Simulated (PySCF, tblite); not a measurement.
# C₉H₁₃FO₂: geometry, infrared bands, NMR shifts, spin-spin couplings and electronic excitations, part 4 of 4

tblite 0.8.0 and PySCF 2.14.0. Atoms count from 0. The steps go on from the part before.

## (8) NMR shieldings: PBE/pcSseg-1

Job settings and geometry (Å):

```
{"job": {"kind": "nmr", "xc": "PBE", "basis": "pcSseg-1", "pop": false}, "charge": 0, "multiplicity": 1}
C     -2.195890     2.341307     0.161446
C     -1.342174     1.368012     0.479440
C     -1.228577     0.060903    -0.233681
C     -1.465843    -1.177772     0.633764
C     -0.985455    -2.324621    -0.243720
F     -0.560611    -3.397471     0.506050
C      0.157061    -1.739161    -1.090127
C      0.158943    -0.230388    -0.835076
O      1.148525     0.078969     0.150229
C      2.165566     0.888981    -0.197764
C      3.088130     1.097882     0.966458
O      2.303407     1.363770    -1.292207
H     -2.890121     2.240895    -0.679401
H     -2.232965     3.276124     0.726580
H     -0.659556     1.504513     1.326485
H     -1.944099     0.052442    -1.075408
H     -2.504749    -1.285509     0.974997
H     -0.812886    -1.135299     1.520912
H     -1.803472    -2.690061    -0.888229
H      1.107053    -2.183351    -0.762718
H      0.035892    -1.964078    -2.159191
H      0.371570     0.370756    -1.728235
H      2.529658     1.510766     1.818816
H      3.502225     0.131209     1.288515
H      3.897255     1.777407     0.678107
```

Level: GIAO PBE/pcSseg-1 NMR shielding, non-relativistic, gas phase.

Standard output:

```text
coarse grid: 21096 points
cycle   1  E = -599.8981526417  dE =  1.459e+00  |g| = 1.153e+00  |ddm| = 4.529e+00
cycle   2  E = -599.0223024822  dE =  8.759e-01  |g| = 2.377e+00  |ddm| = 2.921e+00
cycle   3  E = -600.0711887440  dE = -1.049e+00  |g| = 6.555e-01  |ddm| = 2.348e+00
cycle   4  E = -600.1551205112  dE = -8.393e-02  |g| = 1.601e-01  |ddm| = 5.488e-01
cycle   5  E = -600.1576706995  dE = -2.550e-03  |g| = 9.910e-02  |ddm| = 1.650e-01
cycle   6  E = -600.1596282332  dE = -1.958e-03  |g| = 2.028e-02  |ddm| = 7.641e-02
cycle   7  E = -600.1596868899  dE = -5.866e-05  |g| = 1.303e-02  |ddm| = 2.388e-02
cycle   8  E = -600.1597304061  dE = -4.352e-05  |g| = 2.330e-03  |ddm| = 1.167e-02
cycle   9  E = -600.1597315703  dE = -1.164e-06  |g| = 6.513e-04  |ddm| = 2.614e-03
final grid: 204728 points
cycle  10  E = -600.2968674337  dE = -3.540e-05  |g| = 2.488e-02  |ddm| = 5.890e-02
cycle  11  E = -600.2964731250  dE =  3.943e-04  |g| = 5.180e-02  |ddm| = 5.195e-02
cycle  12  E = -600.2969765644  dE = -5.034e-04  |g| = 9.103e-03  |ddm| = 3.792e-02
cycle  13  E = -600.2969922411  dE = -1.568e-05  |g| = 2.020e-03  |ddm| = 6.809e-03
cycle  14  E = -600.2969929777  dE = -7.366e-07  |g| = 3.960e-04  |ddm| = 1.774e-03
cycle  15  E = -600.2969930109  dE = -3.315e-08  |g| = 9.996e-05  |ddm| = 4.565e-04
cycle  16  E = -600.2969930126  dE = -1.744e-09  |g| = 4.322e-05  |ddm| = 1.175e-04
cycle  17  E = -600.2969930130  dE = -3.486e-10  |g| = 9.610e-06  |ddm| = 3.771e-05
converged SCF energy = -600.2969930130

GIAO shielding tensors (ppm)
atom      isotropic    diamagn.    paramagn.     s11        s22        s33       span
  0 C       57.579     253.131    -195.551    -49.778     73.643    148.873    198.651
  1 C       34.867     254.047    -219.180    -82.987     40.965    146.623    229.609
  2 C      126.710     251.010    -124.300    105.522    126.243    148.366     42.844
  3 C      137.117     250.005    -112.888    109.929    137.899    163.523     53.595
  4 C       81.892     247.969    -166.077     38.048     70.986    136.643     98.594
  5 F      357.428     469.162    -111.734    337.008    361.775    373.500     36.492
  6 C      134.973     249.813    -114.840    104.687    142.087    158.146     53.459
  7 C      103.876     249.241    -145.365     69.862    120.023    121.742     51.880
  8 O       87.188     405.494    -318.306    -88.354    145.673    204.246    292.600
  9 C       12.179     249.027    -236.847    -86.918     57.822     65.634    152.552
 10 C      158.555     248.944     -90.389    135.391    151.176    189.099     53.708
 11 O     -102.187     404.066    -506.253   -379.023   -210.429    282.892    661.915
 12 H       25.869      31.276      -5.407     22.082     25.237     30.288      8.206
 13 H       25.925      28.966      -3.041     22.798     24.834     30.145      7.347
 14 H       25.161      33.591      -8.430     21.862     24.050     29.572      7.711
 15 H       29.181      35.520      -6.339     26.520     27.353     33.669      7.148
 16 H       29.333      30.323      -0.989     25.871     27.682     34.446      8.575
 17 H       29.095      32.128      -3.033     26.463     28.633     32.189      5.726
 18 H       26.026      29.692      -3.666     23.079     26.101     28.898      5.819
 19 H       29.508      31.280      -1.772     25.840     29.043     33.641      7.802
 20 H       28.643      30.686      -2.043     24.420     27.607     33.902      9.482
 21 H       25.738      35.431      -9.693     22.420     26.096     28.700      6.280
 22 H       29.025      29.897      -0.872     24.987     29.134     32.953      7.966
 23 H       29.043      28.387       0.656     25.181     28.653     33.296      8.115
 24 H       29.526      25.779       3.747     25.467     27.721     35.389      9.922
```

Run time: 71 s. Hardware: 2 threads of Intel Xeon 6975P-C, shared host; peak memory 1.7 GiB.

Key values: δ C9 167.9, C1 145.2, C0 122.5, C4 98.1, H14 6.04, H21 5.46 ppm.

## (9) Side by side: NMR shifts

Shifts (ppm) of some atoms, chosen among heavy atoms and hydrogens apart, with basis size and wall time:

```
          run     C9    C4   H21   H18      F5    O11     O8  functions  time
PBE0/pcSseg-1  172.1  93.9  5.32  4.95  -198.5  441.0  230.0        269  64 s
 PBE/pcSseg-1  167.9  98.1  5.46  5.17  -212.7  436.8  247.4        269  71 s
```

## (10) Outcome

This closing draws on all 4 parts.

| quantity | value |
| --- | --- |
| strongest single infrared mode (GFN2-xTB) | 1785 cm⁻¹, 427 km/mol |
| zero-point energy (GFN2-xTB) | 127.2 kcal/mol |
| point group | C1 |
| rotational constants (main isotopes) | 1.07, 0.71, 0.51 GHz |
| 13C shifts against TMS (PBE0/pcSseg-1) | 172.1, 146.0, 125.0, 93.9, 73.8, 50.2, 43.2, 40.9, 22.1 ppm |
| 1H shifts against TMS (PBE0/pcSseg-1, means over atoms taken as alike) | 6.01, 5.39, 5.35, 5.32, 4.95, 2.46, 2.09, 2.03, 1.89, 1.85, 1.73 ppm |
| 19F shifts against CFCl3 (PBE0/pcSseg-1) | -198.5 ppm |
| 17O shifts against H2O (PBE0/pcSseg-1) | 441.0, 230.0 ppm |
| potential on the surface of density 0.002 e/bohr³, 1st and 99th percentile | -1.60 V and 1.00 V |
| largest coupling of the table (B3LYP/pcJ-1) | 1J(C,F) C4–F5, -241.5 Hz |
| lowest singlet (PBE0/def2-SVPD) | 5.98 eV (207 nm), f = 0.001 |
| brightest single state of those computed | state 4, 7.20 eV, f = 0.191 |
| lowest triplet | 4.31 eV |
| range of the shift of O8 | 230.0 to 247.4 ppm |

In words: Over 129 steps the energy fell by 0.990 eV; of the close pairs, C9–O11 changed most, 1.266 to 1.202 Å (GFN2-xTB). The lowest mode is imaginary (49i cm⁻¹), so the xTB geometry is not a minimum: the zero-point energy counts the real modes alone, and all values at this geometry belong to a saddle point. The strongest single mode, at 1785 cm⁻¹, moves mainly C9 and O11. Unscaled tight-binding wavenumbers are off by several per cent, some by more. Its intensities can rank the bands wrongly. The start of the PBE0/def2-SVP relaxation was shaken at random by about 0.01 Å, so part of the energy gained, and of the first lengths quoted, undoes that. H14 (hydrogen on an alkene CH) lies farthest downfield among hydrogen, at 6.01 ppm; attached to an sp2 carbon and in the plane of the double bond. At PBE0/pcSseg-1: Shielding is most anisotropic at O11 (span 692 ppm, paramagnetic term -510 ppm). In the run at B3LYP/pcJ-1, the largest coupling of the table is C4–F5, -241.5 Hz, of which the Fermi-contact term gives -285.5 Hz. Couplings across rotatable bonds belong to this one conformer; where others are populated, the observed values are averages. The lowest singlet, at 5.98 eV, is HOMO−1→LUMO+1 0.88, HOMO−1→LUMO 0.08 and is dark; of the 10 states computed, the strongest absorption comes from state 4 at 7.20 eV (the last state computed absorbs too, and its partners may lie past the list). The lowest triplet lies 1.67 eV below the lowest singlet (triplets in Tamm-Dancoff, singlets in full TDDFT). In ppm, O8 moves most: its shift spreads over 17.4 ppm, from 230.0 (PBE0/pcSseg-1) to 247.4 (PBE/pcSseg-1). These values are for one conformer; the search (at its own cheap level) found 1 more, at 0.11 kcal/mol, and measured spectra average over such forms.
